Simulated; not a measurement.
# Li3ZrN: one candidate of a structure search, part 2 of 3

Where does this trial cell of Li3ZrN go when cell and atoms are let free?

DFT PBE, scalar-relativistic, plane waves, PAW.

### Step 5. Final relaxation

The end of the coarse run is made exact in the group found at a tolerance of 0.06 Å and reduced to its primitive cell.

input.yaml

```yaml
crystal:
  lattice:
    - [3.7956230916, 0.0, 0.0]
    - [0.0, 3.7956230916, 0.0]
    - [0.0, 0.0, 5.6329249062]
  atoms:
    - { symbol: Li, position: [0.0, 0.5, 0.0] }
    - { symbol: Li, position: [0.5, 0.0, 0.0] }
    - { symbol: Li, position: [0.0, 0.0, 0.0] }
    - { symbol: Zr, position: [0.0, 0.0, 0.5], spin: 1.19 }
    - { symbol: "N", position: [0.5, 0.5, 0.0], spin: -0.13 }
basis:
  ecutwfc: 420
kpoints:
  mp_grid: { grid: [10, 10, 8] }
hamiltonian:
  xc: pbe
scf:
  occupations: { method: gaussian, width: 0.1 }
output:
  forces: true
  stress: true
  eigenvalues: true
  populations: true
  write_density: true
  write_potential: true
  elf: true
  volumetric_format: npy
magnetization:
  spin_polarized: true
relax:
  adjacent_minimum: "off"
  f_tol: 0.01
  max_steps: 80
  cell: { stress_tol: 0.05 }
```

The run is started by

```console
dft run input.yaml --threads 1 --pin off --max-ram 2560MiB --backend cpu --events-out ev --progress --plain --runs-dir out
```

Log:

```text
Warning: RAYON_NUM_THREADS=1 ignored (pool sized by the plan → 1); use --threads N
Engine: dft, x86_64-unknown-linux-gnu
Pseudopotentials: kind: paw
Pseudopotential: Li, paw, valence charge 3, recommended cutoff 420 eV (normal), Li.paw
Pseudopotential: Zr, paw, valence charge 12, recommended cutoff 420 eV (normal), Zr.paw
Pseudopotential: N, paw, valence charge 5, recommended cutoff 420 eV (normal), N.paw
Functional definition: PBE
  parameter kappa = 0.804
  parameter beta = 0.06672455060314922
  exchange = pbe_x(kappa = kappa, mu = beta*pi^2/3)
  correlation = pbe_c(beta = beta)
Crystal: 5 atoms, lattice volume = 81.152 Å³
Basis set: ecut = 420 eV, 1563 PW (Γ), exchange–correlation on 54×54×80 points (8 copies of the dense FFT grid, shifted against one another)
Bands: 19, of which v1, the nominal top of the filled ones, is band 13 counted from 1 (12 counted from 0)
Symmetry: 16 space group operations
Space group: P4/mmm (ITA 123), of the structure as read, at distance tolerance 4.3e-5 Å
Magnetic group: BNS 123.339 (UNI 999), of the structure as read, at distance tolerance 4.3e-5 Å
k-points: 105 of 800
Non-local potential: Li, projectors of the file, l = 0: 3, l = 1: 2, l = 2: 1
Non-local potential: Zr, projectors of the file, l = 0: 3, l = 1: 2, l = 2: 2, l = 3: 2
Non-local potential: N, projectors of the file, l = 0: 2, l = 1: 2, l = 2: 1
PAW form: soft (Blöchl's): semilocal exchange-correlation on the pseudo side does not see the compensation charge
PAW one-centre angular grid: Li, 110 points (default); XC on 64 Gauss nodes
PAW one-centre angular grid: Zr, 590 points (default); XC on 64 Gauss nodes
PAW one-centre angular grid: N, 110 points (default); XC on 64 Gauss nodes
Initial density: superposition of atomic densities (chi_scale 0.1, normalization cell, long waves kept (reshape's long-wave potential 0.23 eV rms))
Starting moments: Σ|m| = 1.32 μB on 2 of 5 sites
Initial wavefunctions: pseudopotential atomic-orbital guess
Functional: x = pbe(κ = 0.804, μ = 0.2195149727645171), c = pbe(β = 0.06672455060314922)
SCF iter   1: F=—  HF=-5177.315384 eV  |F-HF|=—  |Δ(HF+E_count)|=         —  Δρ=2.84e-2 (↑2.84e-2 ↓2.77e-2)  dr2=4.90e0  dr2_m=2.04e-2  M=1.289 μB ∫|m|=1.434 μB  β_m=0.30  ethr=3.10e-3  ⟨swp⟩=5.3  Hψ=18846  notcnv=0
Mixer restart at iter 1: flushing history
preconditioner: auto → Kerker (q_TF=auto, 2.257 Å⁻¹)  [metal: Δε(μ)=0.009 eV  Ē_g=5.567 eV  σ=0.100 eV  W_gap=0.05  n_scr=16 (ndim 8)  ℏωp=14.3 eV  f_vac=0.000  D(μ)=3.28/eV (n_scr^D=28)]
spin=Collinear: Kerker preconditioning applied to the charge; magnetization (m = ρ↑ − ρ↓) channel mixes plain (no charge-response kernel on spin).
SCF iter   2: F=—  HF=-5176.427808 eV  |F-HF|=—  |Δ(HF+E_count)|=   8.88e-1  Δρ=1.78e-2 (↑1.78e-2 ↓1.66e-2)  dr2=2.33e0  dr2_m=1.23e-2  M=1.381 μB ∫|m|=1.517 μB  β_m=0.52  ethr=3.10e-3  ⟨swp⟩=2.0  Hψ=7628  notcnv=0  defer=133
SCF iter   3: F=—  HF=-5176.619891 eV  |F-HF|=—  |Δ(HF+E_count)|=   1.92e-1  Δρ=8.15e-3 (↑8.15e-3 ↓7.90e-3)  dr2=8.06e-1  dr2_m=2.72e-3  M=1.530 μB ∫|m|=1.663 μB  β_m=0.76  ethr=3.10e-3  ⟨swp⟩=2.0  Hψ=6348  notcnv=0  defer=163
SCF iter   4: F=—  HF=-5176.428712 eV  |F-HF|=—  |Δ(HF+E_count)|=   1.91e-1  Δρ=7.38e-3 (↑7.38e-3 ↓7.14e-3)  dr2=1.28e-1  dr2_m=2.64e-3  M=1.724 μB ∫|m|=1.882 μB  β_m=0.88  ethr=3.10e-3  ⟨swp⟩=2.0  Hψ=7970  notcnv=0  defer=153
SCF iter   5: F=—  HF=-5176.678785 eV  |F-HF|=—  |Δ(HF+E_count)|=         —  Δρ=3.42e-3 (↑3.42e-3 ↓2.58e-3)  dr2=1.07e-2  dr2_m=4.80e-3  M=1.881 μB ∫|m|=2.094 μB  β_m=0.88  ethr=4.93e-4  ⟨swp⟩=2.0  Hψ=7857  notcnv=0  defer=140
Mixer restart at iter 5: flushing history
SCF iter   6: F=—  HF=-5176.688216 eV  |F-HF|=—  |Δ(HF+E_count)|=   9.43e-3  Δρ=1.59e-3 (↑1.59e-3 ↓1.20e-3)  dr2=2.54e-3  dr2_m=1.04e-3  M=1.926 μB ∫|m|=2.173 μB  β_m=0.94  ethr=4.13e-5  ⟨swp⟩=2.1  Hψ=5520  notcnv=0  defer=141
SCF iter   7: F=—  HF=-5176.689360 eV  |F-HF|=—  |Δ(HF+E_count)|=   1.14e-3  Δρ=5.02e-4 (↑4.12e-4 ↓5.02e-4)  dr2=3.76e-4  dr2_m=1.15e-4  M=1.957 μB ∫|m|=2.232 μB  β_m=0.97  ethr=9.76e-6  ⟨swp⟩=2.0  Hψ=5410  notcnv=0  defer=141
SCF iter   8: F=—  HF=-5176.689676 eV  |F-HF|=—  |Δ(HF+E_count)|=   3.16e-4  Δρ=2.50e-4 (↑1.03e-4 ↓2.50e-4)  dr2=1.93e-4  dr2_m=1.28e-5  M=1.967 μB ∫|m|=2.255 μB  β_m=0.99  ethr=1.44e-6  ⟨swp⟩=2.0  Hψ=5229  notcnv=0  defer=141
SCF iter   9: F=—  HF=-5176.689669 eV  |F-HF|=—  |Δ(HF+E_count)|=   7.04e-6  Δρ=1.66e-4 (↑1.66e-4 ↓1.11e-4)  dr2=5.94e-5  dr2_m=1.35e-6  M=1.969 μB ∫|m|=2.263 μB  β_m=0.87  ethr=7.42e-7  ⟨swp⟩=2.0  Hψ=5227  notcnv=0  defer=141
SCF iter  10: F=—  HF=-5176.689595 eV  |F-HF|=—  |Δ(HF+E_count)|=   7.40e-5  Δρ=3.98e-5 (↑2.34e-5 ↓3.98e-5)  dr2=2.92e-6  dr2_m=3.81e-7  M=1.970 μB ∫|m|=2.266 μB  β_m=0.94  ethr=2.29e-7  ⟨swp⟩=2.0  Hψ=5222  notcnv=0  defer=141
SCF iter  11: F=—  HF=-5176.689598 eV  |F-HF|=—  |Δ(HF+E_count)|=   2.73e-6  Δρ=1.96e-5 (↑6.81e-6 ↓1.96e-5)  dr2=6.51e-7  dr2_m=5.55e-8  M=1.970 μB ∫|m|=2.266 μB  β_m=0.97  ethr=1.12e-8  ⟨swp⟩=2.1  Hψ=5732  notcnv=0  defer=141
SCF iter  12: F=—  HF=-5176.689599 eV  |F-HF|=—  |Δ(HF+E_count)|=   4.29e-7  Δρ=4.69e-6 (↑4.24e-6 ↓4.69e-6)  dr2=2.47e-8  dr2_m=1.10e-8  M=1.970 μB ∫|m|=2.266 μB  β_m=0.98  ethr=2.50e-9  ⟨swp⟩=2.0  Hψ=5267  notcnv=0  defer=141
SCF iter  13: F=-5176.689599 eV  HF=-5176.689599 eV  |F-HF|=7.98e-9  |Δ(HF+E_count)|=   6.44e-8  Δρ=2.11e-6 (↑2.11e-6 ↓1.36e-6)  dr2=1.30e-8  dr2_m=5.24e-10  M=1.970 μB ∫|m|=2.266 μB  ethr=9.49e-11  ⟨swp⟩=8.3  Hψ=23484  notcnv=0
SCF 1 converged in 13 iterations: F = -5176.689599 eV  dr2 = 1.30e-8
relax step   1: F+E_penalty+E_count = -5176.68959860 eV  Δ(F+E_penalty+E_count) = +0.000e0 eV  max|allowed force component| = 4.865e-29 eV/Å  Δτ_max = 0.0000 Å  P = +0.821 GPa  Ω = 81.152 Å³  (13 SCF iters, dr2 threshold 1.00e-7 eV, accepted)
[... 17 lines left out ...]
relax step   2: F+E_penalty+E_count = -5176.69172496 eV  Δ(F+E_penalty+E_count) = -2.126e-3 eV  max|allowed force component| = 1.540e-29 eV/Å  Δτ_max = 0.0000 Å  P = +0.397 GPa  Ω = 82.135 Å³  energy of the carried Pulay correction = -6.642e-4 eV  (8 SCF iters, dr2 threshold 5.00e-7 eV, accepted)
[... 13 lines left out ...]
relax step   3: F+E_penalty+E_count = -5176.69299837 eV  Δ(F+E_penalty+E_count) = -1.273e-3 eV  max|allowed force component| = 5.068e-30 eV/Å  Δτ_max = 0.0000 Å  P = +0.080 GPa  Ω = 82.800 Å³  energy of the carried Pulay correction = -1.152e-3 eV  (7 SCF iters, dr2 threshold 5.00e-7 eV, accepted)
[... 14 lines left out ...]
relax step   4: F+E_penalty+E_count = -5176.69309330 eV  Δ(F+E_penalty+E_count) = -9.492e-5 eV  max|allowed force component| = 4.437e-30 eV/Å  Δτ_max = 0.0000 Å  P = +0.005 GPa  Ω = 82.935 Å³  energy of the carried Pulay correction = -1.263e-3 eV  (8 SCF iters, dr2 threshold 7.38e-8 eV, accepted)
[... 13 lines left out ...]
relax step   5: F+E_penalty+E_count = -5176.69447075 eV  Δ(F+E_penalty+E_count) = -1.377e-3 eV  max|allowed force component| = 2.833e-29 eV/Å  Δτ_max = 0.0000 Å  P = +0.029 GPa  Ω = 82.935 Å³  stress off target by 3.52e-2 GPa  SCF on the basis re-selected at this cell (its energy is not comparable with the rows above)  (9 SCF iters)
basis re-selected at this cell: Δ(F+E_penalty+E_count) = -1.377e-3 eV, ΔP = +0.024 GPa vs the last step (what re-selecting the basis moved, of the pressure what is left beyond the Pulay correction that the steps carried, after the strain that the cell walked since its last selection, with what the two solves' SCF thresholds leave and, on support functions, any second-order correction that the steps lacked; it is no measure of the basis error at this ecutwfc). This SCF's stress stands 3.52e-2 GPa from its target on what of the cell is left free (relax.cell.stress_tol is 5.00e-2 GPa) and its largest allowed force component is 2.83e-29 eV/Å (relax.f_tol is 1.00e-2 eV/Å): within both
SCF converged after 9 iterations
Magnetization: 1.9856 μB (13.9928 up, 12.0072 down)
Absolute magnetization: 2.3119 μB (∫|ρ↑−ρ↓|, with the PAW one-centre terms)
Spin contamination: 0.0653 ħ² per cell (⟨S²⟩ above its minimum at these occupations)
Per-site moments (μB) at R_I (Å): [(0.006169684556497382, 0.7893908367532533), (0.006169684556497536, 0.7893908367532533), (0.02000118965175215, 0.7893908367532533), (1.0416846883903377, 1.1677105469407196), (-0.11874441107885646, 0.7893908367532533)]
Free energy (F): -5176.694471 eV
Harris-Foulkes:  -5176.694471 eV  (|F-HF|=1.73e-11)
Internal energy: -5176.686560 eV  (E = F + TS)
E sigma→0 (E₀):  -5176.690516 eV
Entropy (-TS):   -0.007910 eV (-1.582 meV/atom)
Fermi energy:    5.461630 eV
--- Per-component energies (eV) ---
  E_band       = -449.736331
  E_kinetic    = 521.564090
  E_local      = -1517.800514  (includes V_loc(G=0)·N_el)
  E_nonlocal   = 29.891390
  E_hartree    = 478.524111
  E_xc         = -250.111235
  E_vxc        = -303.628223  (∫ρ·V_xc dr)
  E_paw        = -3143.955891  (= ΣΔE_a)
  E_vpaw       = -136.811339  (= ΣTr[D̂ρ^β])
  E_aug_tail   = 0.000080  (compensation charges beyond the density's cutoff)
  E_ewald      = -1294.798591
  E_smearing   = -0.007910  (= −TS)
  E_closure    = 0.000000  (closes the sum)
  Σ components = -5176.694471   (vs F -5176.694471, Δ=0.00e0)
--- Forces (eV/Å), atoms counted from 1 ---
  atom   1  Li    -0.00000000     0.00000000     0.00000000
  atom   2  Li     0.00000000    -0.00000000     0.00000000
  atom   3  Li    -0.00000000     0.00000000     0.00000000
  atom   4  Zr     0.00000000    -0.00000000     0.00000000
  atom   5  N     -0.00000000     0.00000000     0.00000000
  max |Σ_I F_I| component: 1.61e-29 eV/Å
--- Stress (GPa, compression-positive) ---
        0.035200      -0.000000      -0.000000
       -0.000000       0.035200       0.000000
       -0.000000       0.000000       0.016241
  P = ⅓ Tr σ = 0.0289 GPa (0.289 kbar)
--- Band table (eV; the first three rows and the last of 210) ---
  k-point 0 ↑: bands = ["-44.8225", "-42.7136", "-40.2162", "-40.2033", "-22.8568", "-22.8568", "-22.7871", "-7.1298", "2.0714", "2.5718", "2.5718", "2.5921", "4.1302", "4.3354", "6.2479", "6.2479", "6.9504", "7.6443", "10.2989"]
  k-point 1 ↑: bands = ["-44.8224", "-42.7136", "-40.2162", "-40.2033", "-22.8568", "-22.8568", "-22.7868", "-7.1272", "1.7048", "2.5609", "2.5609", "3.0478", "4.1272", "4.3469", "6.2643", "6.2643", "6.9512", "7.4697", "10.3848"]
  k-point 2 ↑: bands = ["-44.8223", "-42.7138", "-40.2162", "-40.2033", "-22.8568", "-22.8568", "-22.7861", "-7.1208", "1.2891", "2.5353", "2.5353", "3.6689", "4.1198", "4.4405", "6.3031", "6.3031", "6.9531", "7.0170", "10.6319"]
  k-point 104 ↓: bands = ["-44.0941", "-42.6407", "-40.2200", "-40.2200", "-22.0830", "-22.0830", "-21.9121", "-7.5734", "2.7591", "2.7591", "3.5765", "5.3827", "6.0756", "6.0852", "6.4548", "6.4548", "7.6561", "7.6561", "8.6210"]
--- Relaxed structure (4 steps of the walk, 4 accepted, 1 SCFs on fresh bases) ---
  F+E_penalty+E_count = -5176.69447075 eV   max|allowed force component| = 2.833e-29 eV/Å   (the final SCF, on the basis selected at the relaxed cell)
  cell:  # Å, volume = 82.9349 Å³
    - [3.8273495115309255, -2.6382151977852265e-36, 2.363840112736102e-33]
    - [1.3481279660682506e-33, 3.8273495115309255, -6.7934041342969585e-34]
    - [4.259806882768121e-33, -1.0081805917624055e-33, 5.661626894258034]
  atoms:
    - { symbol: Li, position: [1.8710674106828202e-34, 0.49999999999999994, -8.801404344253222e-36] }
    - { symbol: Li, position: [0.49999999999999994, 2.3340773123094158e-34, 3.059790190088635e-35] }
    - { symbol: Li, position: [1.1099552436254016e-34, -3.932412863129995e-35, -8.60106888876945e-36] }
    - { symbol: Zr, position: [-6.2791753782237014e-34, -2.9302818431710607e-34, 0.5] }
    - { symbol: N, position: [0.49999999999999994, 0.49999999999999994, 3.066468038604759e-35] }
--- Löwdin populations: 5 sites ---
  site symbol       q [e]    m [muB]
     0     Li      2.4177     0.0469
     1     Li      2.4177     0.0469
     2     Li      2.4451     0.0197
     3     Zr     11.9299     1.9401
     4      N      6.3248    -0.1696
  spilling = 0.017883 (of n_electrons = 26.000000)
```

It took 52 s on 1 thread of AMD EPYC 9R45 (Zen 5), shared host; peak memory 0.61 GiB.

Step by step:

| step | energy from step 1 (eV/cell) | largest force component (eV/Å) | pressure (GPa) | volume (Å³) |
| --- | --- | --- | --- | --- |
| 1 | 0.0000 | 0.0000 | 0.82 | 81.15 |
| 2 | -0.0021 | 0.0000 | 0.40 | 82.14 |
| 3 | -0.0034 | 0.0000 | 0.08 | 82.80 |
| 4 | -0.0035 | 0.0000 | 0.01 | 82.93 |
| 5 | -0.0049 | 0.0000 | 0.03 | 82.93 |

Step 1 is the start. Step 5 repeats the geometry before it on a plane-wave basis chosen anew for that cell, so its energy need not be comparable with the rows above.

|  | before | after | change |
| --- | --- | --- | --- |
| a (Å) | 3.796 | 3.827 | +0.8 % |
| b (Å) | 3.796 | 3.827 | +0.8 % |
| c (Å) | 5.633 | 5.662 | +0.5 % |
| volume (Å³/atom) | 16.23 | 16.59 | +2.2 % |
| shortest distance (Å) | 1.898 | 1.914 | +0.8 % |
| space group (0.01 Å) | P4/mmm | P4/mmm | same |

The run keeps the 16 symmetry operations of the start, so it could not have lowered the symmetry.

Site by site:

| atom | moment in the atom's sphere (μB) | Löwdin electrons |
| --- | --- | --- |
| Li1 | 0.01 | 2.42 |
| Li2 | 0.01 | 2.42 |
| Li3 | 0.02 | 2.45 |
| Zr4 | 1.04 | 11.93 |
| N5 | -0.12 | 6.32 |

The Löwdin counts miss 0.46 of the 26 electrons, which the atomic orbitals do not span, so they are no charges.

Density in a lattice plane of the grid's cell (edges 3.83 and 3.83 Å, at 0.000 of the third edge), which holds Li and N.

Ten even steps from ' ' (0.07 e/Å³) to '@' (9.51 e/Å³):
```
##++--..          ..--++##++--..          ..--++
::::..              ..::::::..              ..::
                                                
                                                
                                                
                                                
                    ..........                  
::::..            ..::::--::::..            ..::
##++--..        ..::----------::..        ..--++
@@##==..        ..::----------::..        ..==##
##++--..        ..::----------::..        ..--++
::::..            ..::::--::::..            ..::
                    ..........                  
                                                
                                                
                                                
                                                
::::..              ..::::::..              ..::
##++--..          ..--++##++--..          ..--++
@@##==..          ..==##@@##==..          ..==##
```
Columns run along the first of these edges and rows up along the second, over one cell in 24 and 20 even steps from the bottom left corner. Atoms in the plane (fractional): Li at (0.00, 0.50), Li at (0.50, 0.00), Li at (0.00, 1.00), N at (0.50, 0.50).

ELF in the same plane.

Ten even steps from '0' (0.00) to '9' (0.98):
```
998400000379997300000489
874100000135653100000147
210001210000000001210001
000013443221112234431000
000124566666666666542100
000024678888888887642000
210014788888888888741001
863113688887678888631136
996202688864246888620269
997312688752025788621379
996202688864246888620269
863113688887678888631136
210014788888888888741001
000024678888888887642000
000124566666666666542100
000013443221112234431000
210001210000000001210001
874100000135653100000147
998400000379997300000489
998510001589998510001589
```
Columns run along the first of these edges and rows up along the second, over one cell in 24 and 20 even steps from the bottom left corner. Atoms in the plane (fractional): Li at (0.00, 0.50), Li at (0.50, 0.00), Li at (0.00, 1.00), N at (0.50, 0.50).

Both are smooth fields of the valence electrons: close to the nuclei they are not physical.

Spin density (up less down) in a lattice plane of the grid's cell (edges 3.83 and 3.83 Å, at 0.000 of the third edge), which holds Li and N.

Ten even steps from '0' (-0.09 e/Å³) to '9' (0.02 e/Å³):
```
999888888888888888888899
988888888888888888888888
888888888888888888888888
888888888888888888888888
888888888888888888888888
888888888888888888888888
888888888888888888888888
888888888888888888888888
888888888887578888888888
988888888874047888888888
888888888887578888888888
888888888888888888888888
888888888888888888888888
888888888888888888888888
888888888888888888888888
888888888888888888888888
888888888888888888888888
988888888888888888888888
999888888888888888888899
999888888888988888888899
```
Columns run along the first of these edges and rows up along the second, over one cell in 24 and 20 even steps from the bottom left corner. Atoms in the plane (fractional): Li at (0.00, 0.50), Li at (0.50, 0.00), Li at (0.00, 1.00), N at (0.50, 0.50).

Maxima of ELF outside the ion cores: 0.87 beside N, off the lines to its neighbours, 0.8 Å from N; 0.65 on the Li–Zr line, 1.2 Å from Li; 0.60 between the atoms, 1.9 Å from Zr.

(Part 2 of 3 ends here.)
